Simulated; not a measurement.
Working through vertical energies of changing the electron count of CH8AsGaO, SMILES C[O][GaH2-][AsH3+]

Computed with the DFT code, driven from Python.

Notebook, run cell by cell (the value of a cell's last expression is shown):

In [1]:
```python
import dft as az


def single_point(molecule, charge=0, unpaired=0):
    calc = molecule.calculation().basis(gaussian="def2-SVPD").correlation("MP2")
    if charge:
        calc = calc.charge(charge)
    if unpaired:
        calc = calc.spin("collinear", total=unpaired)
    return calc.run().report["free_energy_ev"]
```

In [2]:
```python
GEOMETRY = """
C    -2.18150    0.81480    0.24350
O    -0.80460    0.91210    0.49200
Ga    0.05370   -0.50480   -0.32480
As    2.46180   -0.34850    0.10070
H    -2.39600    0.87670   -0.84640
H    -2.69160    1.66780    0.73610
H    -2.59960   -0.12250    0.67290
H    -0.21160   -0.45550   -1.91270
H    -0.50440   -1.89260    0.27260
H     2.92530   -1.63380    0.86120
H     3.21050   -0.23370   -1.26730
H     2.73800    0.92010    0.97210
"""
```

In [3]:
```python
ch8asgao = az.Crystal.molecule()
for line in GEOMETRY.strip().splitlines():
    symbol, *xyz = line.split()
    ch8asgao = ch8asgao.atom(symbol, [float(v) for v in xyz])
```

In [4]:
```python
# total-energy differences at one geometry
parent = single_point(ch8asgao, 0, 0)
cation = single_point(ch8asgao, 1, 1)
print(f"E(N)   = {parent:.5f} eV")
print(f"E(N-1) = {cation:.5f} eV  (1 unpaired)")
print(f"vertical ionisation energy {cation - parent:.3f} eV")
anion = single_point(ch8asgao, -1, 1)
print(f"E(N+1) = {anion:.5f} eV  (1 unpaired)")
print(f"vertical electron affinity {parent - anion:.3f} eV" + ("" if anion < parent else " (unbound in this basis)"))
print(f"fundamental gap IP - EA = {cation + anion - 2 * parent:.3f} eV")
```
```text
E(N)   = -116329.19706 eV
E(N-1) = -116320.25709 eV  (1 unpaired)
vertical ionisation energy 8.940 eV
E(N+1) = -116328.91730 eV  (1 unpaired)
vertical electron affinity -0.280 eV (unbound in this basis)
fundamental gap IP - EA = 9.220 eV
```

At this unrelaxed geometry removing an electron costs 8.94 eV and an added one is unbound in this basis (by 0.28 eV).

Caveats:
- Total energies depend on the basis set; only differences at equal settings carry meaning.
- The geometry is a force-field or estimated start, not a minimum of this method, and the basis set is short of its limit. All parts are taken at fixed geometry, without zero-point energy. At an unrelaxed start these energies can be a whole eV from those at the minimum, and a small affinity can change sign.
- A negative electron affinity means that the anion is unbound here; its size hangs on the basis and tends to about zero as the basis grows, and so does its part in any gap built on it.
- Run time: 80 s on 1 thread of Intel(R) Xeon(R) 6975P-C (Granite Rapids), on a shared host, peak memory 0.85 GiB.

(Lines on the test bed's own set-up are left out of the output.)
